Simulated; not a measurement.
# AuF3: levels of theory

The task, for AuF3: compare levels of theory; the runs are relaxing the atoms, batch in weak fields and harmonic vibrations.

Program: an electronic-structure code. Level of theory: DFT B3LYP, Gaussian basis def2-TZVPP, and further levels as typed in the inputs. These are calculated values, not measurements.

### Step 1. The starting structure

Bond lengths: Au1–F2 1.899 Å, Au1–F3 1.899 Å, Au1–F4 1.910 Å. Angles: F2–Au1–F3 82.3°, F2–Au1–F4 138.8°, F3–Au1–F4 138.8°.

As a file:

```xyz
4

Au    0.0000    0.0000    0.0000
F     1.2500    0.0000    1.4300
F    -1.2500    0.0000    1.4300
F     0.0000    0.0000   -1.9100
```

### Step 2. Relaxing the atoms: AuF3

input.yaml reads:

```yaml
relax:
  f_tol: 0.001
  max_steps: 200
  escape_saddle: false
crystal:
  periodic: [false, false, false]
  atoms:
    - { symbol: Au, position_ang: [0.0, 0.0, 0.0] }
    - { symbol: F, position_ang: [1.25, 0.0, 1.43] }
    - { symbol: F, position_ang: [-1.25, 0.0, 1.43] }
    - { symbol: F, position_ang: [0.0, 0.0, -1.91] }
basis:
  gaussian: { orbitals: def2-TZVPP }
hamiltonian:
  xc: { name: B3LYP }
```

The run is started by

```
$ dft run input.yaml --threads 4 --pin off --max-ram 8192MiB --backend cpu --events-out ev --progress --plain --runs-dir out
```

The program printed, cut to the lines that bear on the results:

```text
Warning: RAYON_NUM_THREADS=4 ignored (pool sized by the plan → 4); use --threads N
[...]
Functional definition: B3LYP
[...]
849 factors; their error is unknown
[...]
mean field -11845.96744179 eV, -435.3312740007 hartree, gradient 3.2e-5 eV, S^2 0.000000; 0 other end points of the search recorded, 0 dependent functions left out
[...]
reference -11845.96766262 eV, -435.3312821161 hartree; 23, 23 occupied and 126, 126 virtual orbitals, 849 factors
relax step   1: F+E_penalty+E_count = -11845.96744179 eV  Δ(F+E_penalty+E_count) = +0.000e0 eV  max|allowed force component| = 1.568e-1 eV/Å  Δτ_max = 0.0000 Å  (36 SCF iters, accepted)
[...]
relax step   3: F+E_penalty+E_count = -11845.97086983 eV  Δ(F+E_penalty+E_count) = -3.274e-4 eV  max|allowed force component| = 4.064e-3 eV/Å  Δτ_max = 0.0049 Å  (38 SCF iters, accepted)
[...]
relax step   4: F+E_penalty+E_count = -11845.97087070 eV  Δ(F+E_penalty+E_count) = -8.664e-7 eV  max|allowed force component| = 2.127e-4 eV/Å  Δτ_max = 0.0002 Å  (26 SCF iters, accepted)
849 factors; their error is unknown
mean field -11845.97087070 eV, -435.3314000106 hartree, gradient 1.8e-5 eV, S^2 0.000000; 1 other end points of the search recorded, 0 dependent functions left out
[...]
reference -11845.97109130 eV, -435.3314081178 hartree; 23, 23 occupied and 126, 126 virtual orbitals, 849 factors
Total energy: -11845.97109130 eV, -435.3314081178 hartree
Atom 0 at     0.000000     0.000000    -0.007065 Å, force    -0.000000     0.000000     0.000211 eV/Å
Atom 1 at     1.228074    -0.000000     1.436445 Å, force     0.000073    -0.000000     0.000001 eV/Å
Atom 2 at    -1.228074    -0.000000     1.436445 Å, force    -0.000073     0.000000     0.000001 eV/Å
Atom 3 at    -0.000000    -0.000000    -1.915826 Å, force     0.000000    -0.000000    -0.000213 eV/Å
Dipole moment:    -0.000000    -0.000000    -0.196425 e Å
```

Run time: 7 s. Hardware: 4 threads of Arm Neoverse V1, shared host; peak memory 0.28 GiB.

Relaxation path:

```
step  energy from step 1 (eV)  largest force component (eV/Å)
   1                   0.0000                          0.1568
   2                  -0.0031                          0.0546
   3                  -0.0034                          0.0041
   4                  -0.0034                          0.0002
```

Step 1 is the start.

Before: Bond lengths: Au1–F2 1.899 Å, Au1–F3 1.899 Å, Au1–F4 1.910 Å. Angles: F2–Au1–F3 82.3°, F2–Au1–F4 138.8°, F3–Au1–F4 138.8°.

After: Bond lengths: Au1–F2 1.895 Å, Au1–F3 1.895 Å, Au1–F4 1.909 Å. Angles: F2–Au1–F3 80.8°, F2–Au1–F4 139.6°, F3–Au1–F4 139.6°.

### Step 3. Batch in weak fields

It takes final geometries of earlier steps.

input.yaml reads:

```yaml
hamiltonian:
  xc: { name: B3LYP }
batch:
  members: [f0p.yaml, f0m.yaml, f1p.yaml, f1m.yaml, f2p.yaml, f2m.yaml]
output:
  forces: true
scf:
  lower_state_search: "off"
# f0m.yaml, one of 6 members:
crystal:
  periodic: [false, false, false]
  atoms:
    - { symbol: Au, position_ang: [0.0, 0.0, -0.00706495] }
    - { symbol: F, position_ang: [1.22807382, 0.0, 1.4364453] }
    - { symbol: F, position_ang: [-1.22807382, 0.0, 1.4364453] }
    - { symbol: F, position_ang: [0.0, 0.0, -1.91582566] }
basis:
  gaussian:
    orbitals: def2-TZVPP
    point_charges:
      - { charge: 2.500062, position_ang: [60.0, 0.0, 0.2375] }
      - { charge: -2.500062, position_ang: [-60.0, 0.0, 0.2375] }
```

The program printed, cut to the lines that bear on the results:

```text
Warning: RAYON_NUM_THREADS=4 ignored (pool sized by the plan → 4); use --threads N
[...]
Functional definition: B3LYP
[...]
Member 0: Total energy: -11845.97115900 eV, -435.3314106055 hartree
Member 0: Atom 0 at     0.000000     0.000000    -0.007065 Å, force     0.023227    -0.000000     0.000189 eV/Å
Member 0: Atom 1 at     1.228074     0.000000     1.436445 Å, force    -0.008963    -0.000000    -0.005064 eV/Å
Member 0: Atom 2 at    -1.228074     0.000000     1.436445 Å, force    -0.009166     0.000000     0.005094 eV/Å
Member 0: Atom 3 at     0.000000     0.000000    -1.915826 Å, force    -0.005092     0.000000    -0.000220 eV/Å
Member 0: Dipole moment:     0.006770     0.000000    -0.196422 e Å
Member 0: Checks for a lower state left out: stability, starts, cluster_reference, orbital_swaps, neighbouring_geometries, increment
Member 1: Total energy: -11845.97115900 eV, -435.3314106055 hartree
[...]
Member 5: Atom 2 at    -1.228074     0.000000     1.436445 Å, force    -0.004975    -0.000000     0.008005 eV/Å
Member 5: Atom 3 at     0.000000     0.000000    -1.915826 Å, force     0.000000    -0.000000     0.021676 eV/Å
Member 5: Dipole moment:     0.000000    -0.000000    -0.206307 e Å
Member 5: Checks for a lower state left out: stability, starts, cluster_reference, orbital_swaps, neighbouring_geometries, increment
Member 4: Total energy: -11845.96728103 eV, -435.3312680929 hartree
Member 4: Atom 0 at     0.000000     0.000000    -0.007065 Å, force    -0.000000    -0.000000     0.038032 eV/Å
Member 4: Atom 1 at     1.228074     0.000000     1.436445 Å, force    -0.004790    -0.000000    -0.007916 eV/Å
Member 4: Atom 2 at    -1.228074     0.000000     1.436445 Å, force     0.004790     0.000000    -0.007916 eV/Å
Member 4: Atom 3 at     0.000000     0.000000    -1.915826 Å, force    -0.000000     0.000000    -0.022227 eV/Å
Member 4: Dipole moment:     0.000000     0.000000    -0.186553 e Å
Member 4: Checks for a lower state left out: stability, starts, cluster_reference, orbital_swaps, neighbouring_geometries, increment
```

Wall time 7.7 s (4 threads of Arm Neoverse V1, shared host); peak memory 0.77 GiB.

### Step 4. Harmonic vibrations

It takes the final geometry of step 3.

input.yaml reads:

```yaml
crystal:
  periodic: [false, false, false]
  atoms:
    - { symbol: Au, position_ang: [0.0, 0.0, -0.00706495] }
    - { symbol: F, position_ang: [1.22807382, 0.0, 1.4364453] }
    - { symbol: F, position_ang: [-1.22807382, 0.0, 1.4364453] }
    - { symbol: F, position_ang: [0.0, 0.0, -1.91582566] }
basis:
  gaussian: { orbitals: def2-TZVPP }
hamiltonian:
  xc: { name: B3LYP }
phonons: {}
```

The run is started by

```
$ dft run input.yaml --threads 4 --pin off --max-ram 8192MiB --backend cpu --events-out ev --progress --plain --runs-dir out
```

The program printed, cut to the lines that bear on the results:

```text
Warning: RAYON_NUM_THREADS=4 ignored (pool sized by the plan → 4); use --threads N
[...]
Functional definition: B3LYP
[...]
849 factors; their error is unknown
[...]
mean field -11845.97087070 eV, -435.3314000106 hartree, gradient 4.7e-5 eV, S^2 0.000000; 0 other end points of the search recorded, 0 dependent functions left out
[...]
reference -11845.97109130 eV, -435.3314081178 hartree; 23, 23 occupied and 126, 126 virtual orbitals, 849 factors
[...]
849 factors; their error is unknown
mean field -11845.97078958 eV, -435.3313970298 hartree, gradient 1.6e-6 eV, S^2 0.000000; 0 other end points of the search recorded, 0 dependent functions left out
[...]
reference -11845.97101020 eV, -435.3314051375 hartree; 23, 23 occupied and 126, 126 virtual orbitals, 849 factors
[...]
849 factors; their error is unknown
[...]
mean field -11845.97078924 eV, -435.3313970172 hartree, gradient 1.6e-6 eV, S^2 0.000000; 0 other end points of the search recorded, 0 dependent functions left out
[...]
reference -11845.97106553 eV, -435.3314071705 hartree; 23, 23 occupied and 126, 126 virtual orbitals, 849 factors
[...]
849 factors; their error is unknown
mean field -11845.97084558 eV, -435.3313990877 hartree, gradient 2.1e-6 eV, S^2 0.000000; 0 other end points of the search recorded, 0 dependent functions left out
[...]
reference -11845.97106618 eV, -435.3314071945 hartree; 23, 23 occupied and 126, 126 virtual orbitals, 849 factors
WARN: phonons: modes at or below zero, which the zero-point energy, F, S and C_V leave out: 1, the lowest at -129.09 cm⁻¹. A minimum has none, and a first-order saddle one
Total energy: -11845.97109130 eV, -435.3314081178 hartree
Atom 0 at     0.000000     0.000000    -0.007065 Å, force    -0.000000     0.000000     0.000213 eV/Å
Atom 1 at     1.228074     0.000000     1.436445 Å, force     0.000073     0.000000     0.000001 eV/Å
Atom 2 at    -1.228074     0.000000     1.436445 Å, force    -0.000073    -0.000000     0.000001 eV/Å
Atom 3 at     0.000000     0.000000    -1.915826 Å, force     0.000000     0.000000    -0.000215 eV/Å
Dipole moment:    -0.000000     0.000000    -0.196426 e Å
Vibrations: -129.09 199.73 270.30 596.42 600.75 646.74 cm⁻¹, zero-point energy 0.143445 eV
```

Wall time 9.9 s (4 threads of Arm Neoverse V1, shared host); peak memory 0.28 GiB.

Harmonic frequencies from the force constants, with rigid motions projected out (i: imaginary):

| mode | cm⁻¹ | IR (km/mol) |
| --- | --- | --- |
| 1 | 129i | 7.5 |
| 2 | 200 | 10.3 |
| 3 | 270 | 1.3 |
| 4 | 596 | 19.4 |
| 5 | 601 | 30.0 |
| 6 | 647 | 81.2 |

### Step 5. Relaxing the atoms: PBE0, Gaussian basis def2-TZVPP

input.yaml reads:

```yaml
relax:
  f_tol: 0.001
  max_steps: 200
  escape_saddle: false
crystal:
  periodic: [false, false, false]
  atoms:
    - { symbol: Au, position_ang: [0.0, 0.0, 0.0] }
    - { symbol: F, position_ang: [1.25, 0.0, 1.43] }
    - { symbol: F, position_ang: [-1.25, 0.0, 1.43] }
    - { symbol: F, position_ang: [0.0, 0.0, -1.91] }
basis:
  gaussian: { orbitals: def2-TZVPP }
hamiltonian:
  xc: pbe0
```

The run is started by

```
$ dft run input.yaml --threads 4 --pin off --max-ram 8192MiB --backend cpu --events-out ev --progress --plain --runs-dir out
```

The program printed, cut to the lines that bear on the results:

```text
Warning: RAYON_NUM_THREADS=4 ignored (pool sized by the plan → 4); use --threads N
[...]
Functional definition: PBE0
[...]
859 factors; their error is unknown
[...]
mean field -11836.56387669 eV, -434.9856993572 hartree, gradient 5.7e-5 eV, S^2 0.000000; 0 other end points of the search recorded, 0 dependent functions left out
[...]
reference -11836.56390976 eV, -434.9857005724 hartree; 23, 23 occupied and 126, 126 virtual orbitals, 859 factors
relax step   1: F+E_penalty+E_count = -11836.56387669 eV  Δ(F+E_penalty+E_count) = +0.000e0 eV  max|allowed force component| = 5.139e-1 eV/Å  Δτ_max = 0.0000 Å  (35 SCF iters, accepted)
[...]
relax step   4: F+E_penalty+E_count = -11836.58733150 eV  Δ(F+E_penalty+E_count) = -5.479e-5 eV  max|allowed force component| = 1.810e-3 eV/Å  Δτ_max = 0.0021 Å  (38 SCF iters, accepted)
[...]
relax step   5: F+E_penalty+E_count = -11836.58733194 eV  Δ(F+E_penalty+E_count) = -4.436e-7 eV  max|allowed force component| = 4.976e-4 eV/Å  Δτ_max = 0.0002 Å  (40 SCF iters, accepted)
859 factors; their error is unknown
[...]
mean field -11836.58733194 eV, -434.9865613218 hartree, gradient 1.1e-5 eV, S^2 0.000000; 1 other end points of the search recorded, 0 dependent functions left out
[...]
reference -11836.58736510 eV, -434.9865625404 hartree; 23, 23 occupied and 126, 126 virtual orbitals, 859 factors
Total energy: -11836.58736510 eV, -434.9865625404 hartree
Atom 0 at    -0.000000     0.000000    -0.004527 Å, force     0.000000    -0.000000     0.000261 eV/Å
Atom 1 at     1.212194    -0.000000     1.425605 Å, force     0.000148     0.000000     0.000118 eV/Å
Atom 2 at    -1.212194    -0.000000     1.425605 Å, force    -0.000148     0.000000     0.000118 eV/Å
Atom 3 at     0.000000    -0.000000    -1.896683 Å, force    -0.000000     0.000000    -0.000498 eV/Å
Dipole moment:    -0.000000     0.000000    -0.189000 e Å
```

Wall time 8.6 s (4 threads of Arm Neoverse V1, shared host); peak memory 0.28 GiB.

Step by step:

| step | energy from step 1 (eV) | largest force component (eV/Å) |
| --- | --- | --- |
| 1 | 0.0000 | 0.5139 |
| 2 | -0.0226 | 0.1099 |
| 3 | -0.0234 | 0.0271 |
| 4 | -0.0235 | 0.0018 |
| 5 | -0.0235 | 0.0005 |

Step 1 is the start.

Before: Bond lengths: Au1–F2 1.899 Å, Au1–F3 1.899 Å, Au1–F4 1.910 Å. Angles: F2–Au1–F3 82.3°, F2–Au1–F4 138.8°, F3–Au1–F4 138.8°.

After: Bond lengths: Au1–F2 1.875 Å, Au1–F3 1.875 Å, Au1–F4 1.892 Å. Angles: F2–Au1–F3 80.6°, F2–Au1–F4 139.7°, F3–Au1–F4 139.7°.

### Step 6. Batch in weak fields

It takes final geometries of earlier steps.

input.yaml reads:

```yaml
hamiltonian:
  xc: pbe0
batch:
  members: [f0p.yaml, f0m.yaml, f1p.yaml, f1m.yaml, f2p.yaml, f2m.yaml]
output:
  forces: true
scf:
  lower_state_search: "off"
# f0m.yaml, one of 6 members:
crystal:
  periodic: [false, false, false]
  atoms:
    - { symbol: Au, position_ang: [0.0, 0.0, -0.00452724] }
    - { symbol: F, position_ang: [1.2121935, 0.0, 1.42560511] }
    - { symbol: F, position_ang: [-1.2121935, 0.0, 1.42560511] }
    - { symbol: F, position_ang: [0.0, 0.0, -1.89668299] }
basis:
  gaussian:
    orbitals: def2-TZVPP
    point_charges:
      - { charge: 2.500062, position_ang: [60.0, 0.0, 0.2375] }
      - { charge: -2.500062, position_ang: [-60.0, 0.0, 0.2375] }
```

The program printed, cut to the lines that bear on the results:

```text
Warning: RAYON_NUM_THREADS=4 ignored (pool sized by the plan → 4); use --threads N
[...]
Functional definition: PBE0
[...]
Member 3: Total energy: -11836.58740695 eV, -434.9865640783 hartree
Member 3: Atom 0 at     0.000000     0.000000    -0.004527 Å, force    -0.000000    -0.013948     0.000258 eV/Å
Member 3: Atom 1 at     1.212193     0.000000     1.425605 Å, force     0.000148     0.004536     0.000120 eV/Å
Member 3: Atom 2 at    -1.212193     0.000000     1.425605 Å, force    -0.000148     0.004536     0.000120 eV/Å
Member 3: Atom 3 at     0.000000     0.000000    -1.896683 Å, force     0.000000     0.004856    -0.000498 eV/Å
Member 3: Dipole moment:     0.000000    -0.004187    -0.189000 e Å
Member 3: Checks for a lower state left out: stability, starts, cluster_reference, orbital_swaps, neighbouring_geometries, increment
Member 2: Total energy: -11836.58740695 eV, -434.9865640783 hartree
[...]
Member 4: Atom 2 at    -1.212193     0.000000     1.425605 Å, force     0.004905     0.000000    -0.008030 eV/Å
Member 4: Atom 3 at     0.000000     0.000000    -1.896683 Å, force     0.000000     0.000000    -0.023660 eV/Å
Member 4: Dipole moment:    -0.000000     0.000000    -0.179502 e Å
Member 4: Checks for a lower state left out: stability, starts, cluster_reference, orbital_swaps, neighbouring_geometries, increment
Member 5: Total energy: -11836.59122119 eV, -434.9867042491 hartree
Member 5: Atom 0 at     0.000000     0.000000    -0.004527 Å, force    -0.000000    -0.000000    -0.039229 eV/Å
Member 5: Atom 1 at     1.212193     0.000000     1.425605 Å, force     0.005241    -0.000000     0.008354 eV/Å
Member 5: Atom 2 at    -1.212193     0.000000     1.425605 Å, force    -0.005241     0.000000     0.008354 eV/Å
Member 5: Atom 3 at     0.000000     0.000000    -1.896683 Å, force     0.000000     0.000000     0.022548 eV/Å
Member 5: Dipole moment:     0.000000     0.000000    -0.198509 e Å
Member 5: Checks for a lower state left out: stability, starts, cluster_reference, orbital_swaps, neighbouring_geometries, increment
```

It took 7.3 s on 4 threads of Arm Neoverse V1, shared host; peak memory 0.78 GiB.

### Step 7. Harmonic vibrations

It takes the final geometry of step 6.

input.yaml reads:

```yaml
crystal:
  periodic: [false, false, false]
  atoms:
    - { symbol: Au, position_ang: [0.0, 0.0, -0.00452724] }
    - { symbol: F, position_ang: [1.2121935, 0.0, 1.42560511] }
    - { symbol: F, position_ang: [-1.2121935, 0.0, 1.42560511] }
    - { symbol: F, position_ang: [0.0, 0.0, -1.89668299] }
basis:
  gaussian: { orbitals: def2-TZVPP }
hamiltonian:
  xc: pbe0
phonons: {}
```

The run is started by

```
$ dft run input.yaml --threads 4 --pin off --max-ram 8192MiB --backend cpu --events-out ev --progress --plain --runs-dir out
```

The program printed, cut to the lines that bear on the results:

```text
Warning: RAYON_NUM_THREADS=4 ignored (pool sized by the plan → 4); use --threads N
[...]
Functional definition: PBE0
[...]
859 factors; their error is unknown
[...]
mean field -11836.58733194 eV, -434.9865613218 hartree, gradient 5.5e-5 eV, S^2 0.000000; 0 other end points of the search recorded, 0 dependent functions left out
[...]
reference -11836.58736510 eV, -434.9865625404 hartree; 23, 23 occupied and 126, 126 virtual orbitals, 859 factors
[...]
859 factors; their error is unknown
mean field -11836.58724452 eV, -434.9865581091 hartree, gradient 2.5e-6 eV, S^2 0.000000; 0 other end points of the search recorded, 0 dependent functions left out
[...]
reference -11836.58727768 eV, -434.9865593279 hartree; 23, 23 occupied and 126, 126 virtual orbitals, 859 factors
[...]
859 factors; their error is unknown
[...]
mean field -11836.58724405 eV, -434.9865580919 hartree, gradient 2.5e-6 eV, S^2 0.000000; 0 other end points of the search recorded, 0 dependent functions left out
[...]
reference -11836.58733731 eV, -434.9865615192 hartree; 23, 23 occupied and 126, 126 virtual orbitals, 859 factors
[...]
859 factors; their error is unknown
mean field -11836.58730565 eV, -434.9865603554 hartree, gradient 1.3e-6 eV, S^2 0.000000; 0 other end points of the search recorded, 0 dependent functions left out
[...]
reference -11836.58733880 eV, -434.9865615740 hartree; 23, 23 occupied and 126, 126 virtual orbitals, 859 factors
WARN: phonons: modes at or below zero, which the zero-point energy, F, S and C_V leave out: 1, the lowest at -141.84 cm⁻¹. A minimum has none, and a first-order saddle one
Total energy: -11836.58736510 eV, -434.9865625404 hartree
Atom 0 at     0.000000     0.000000    -0.004527 Å, force     0.000000    -0.000000     0.000265 eV/Å
Atom 1 at     1.212193     0.000000     1.425605 Å, force     0.000151    -0.000000     0.000117 eV/Å
Atom 2 at    -1.212193     0.000000     1.425605 Å, force    -0.000151     0.000000     0.000117 eV/Å
Atom 3 at     0.000000     0.000000    -1.896683 Å, force     0.000000     0.000000    -0.000499 eV/Å
Dipole moment:     0.000000    -0.000000    -0.189000 e Å
Vibrations: -141.84 206.99 282.18 618.81 627.19 672.27 cm⁻¹, zero-point energy 0.149242 eV
```

Run time: 9.9 s. Hardware: 4 threads of Arm Neoverse V1, shared host; peak memory 0.28 GiB.

Harmonic frequencies from the force constants, with rigid motions projected out (i: imaginary):

```
mode  cm⁻¹  IR (km/mol)
   1  142i          8.1
   2   207         10.5
   3   282          1.3
   4   619         29.2
   5   627         33.3
   6   672         81.0
```

### Step 8. Relaxing the atoms: wB97X-V, Gaussian basis def2-TZVPP

input.yaml reads:

```yaml
relax:
  f_tol: 0.001
  max_steps: 200
  escape_saddle: false
crystal:
  periodic: [false, false, false]
  atoms:
    - { symbol: Au, position_ang: [0.0, 0.0, 0.0] }
    - { symbol: F, position_ang: [1.25, 0.0, 1.43] }
    - { symbol: F, position_ang: [-1.25, 0.0, 1.43] }
    - { symbol: F, position_ang: [0.0, 0.0, -1.91] }
basis:
  gaussian: { orbitals: def2-TZVPP }
hamiltonian:
  xc: { name: wB97X-V }
```

The run is started by

```
$ dft run input.yaml --threads 4 --pin off --max-ram 8192MiB --backend cpu --events-out ev --progress --plain --runs-dir out
```

The program printed, cut to the lines that bear on the results:

```text
Warning: RAYON_NUM_THREADS=4 ignored (pool sized by the plan → 4); use --threads N
[...]
Functional definition: wB97X-V
[...]
      + integral(e_c_pw_opposite_spin*poly(b97_u_opposite, cos0, cos1)) + vv10(b, c)
844 factors; their error is unknown
159 factors; integrals over basis functions are off by at most 9.1e-6 eV
[...]
mean field -11840.64044034 eV, -435.1355103083 hartree, gradient 4.7e-5 eV, S^2 0.000000; 0 other end points of the search recorded, 0 dependent functions left out
[...]
reference -11840.64043817 eV, -435.1355102284 hartree; 23, 23 occupied and 126, 126 virtual orbitals, 844 factors
relax step   1: F+E_penalty+E_count = -11840.64044034 eV  Δ(F+E_penalty+E_count) = +0.000e0 eV  max|allowed force component| = 6.677e-1 eV/Å  Δτ_max = 0.0000 Å  (45 SCF iters, accepted)
[...]
relax step   5: F+E_penalty+E_count = -11840.66805825 eV  Δ(F+E_penalty+E_count) = -6.761e-7 eV  max|allowed force component| = 9.432e-5 eV/Å  Δτ_max = 0.0003 Å  (36 SCF iters, accepted)
844 factors; their error is unknown
159 factors; integrals over basis functions are off by at most 9.2e-6 eV
[...]
mean field -11840.66805825 eV, -435.1365252477 hartree, gradient 1.8e-5 eV, S^2 0.000000; 1 other end points of the search recorded, 0 dependent functions left out
[...]
reference -11840.66805607 eV, -435.1365251675 hartree; 23, 23 occupied and 126, 126 virtual orbitals, 844 factors
Total energy: -11840.66805607 eV, -435.1365251675 hartree
Atom 0 at     0.000000    -0.000000    -0.000209 Å, force    -0.000000     0.000000     0.000094 eV/Å
Atom 1 at     1.214998     0.000000     1.422604 Å, force     0.000056     0.000000     0.000000 eV/Å
Atom 2 at    -1.214998     0.000000     1.422604 Å, force    -0.000056     0.000000     0.000000 eV/Å
Atom 3 at    -0.000000     0.000000    -1.894998 Å, force     0.000000    -0.000000    -0.000094 eV/Å
Dipole moment:    -0.000000     0.000000    -0.183797 e Å
```

It took 23 s on 4 threads of Arm Neoverse V1, shared host; peak memory 0.37 GiB.

Step by step:

```csv
step,energy from step 1 (eV),largest force component (eV/Å)
1,0.0000,0.6677
2,-0.0271,0.1101
3,-0.0276,0.0096
4,-0.0276,0.0017
5,-0.0276,0.0001
```

Step 1 is the start.

Before: Bond lengths: Au1–F2 1.899 Å, Au1–F3 1.899 Å, Au1–F4 1.910 Å. Angles: F2–Au1–F3 82.3°, F2–Au1–F4 138.8°, F3–Au1–F4 138.8°.

After: Bond lengths: Au1–F2 1.871 Å, Au1–F3 1.871 Å, Au1–F4 1.895 Å. Angles: F2–Au1–F3 81.0°, F2–Au1–F4 139.5°, F3–Au1–F4 139.5°.

(Part 1 of 2 ends here.)
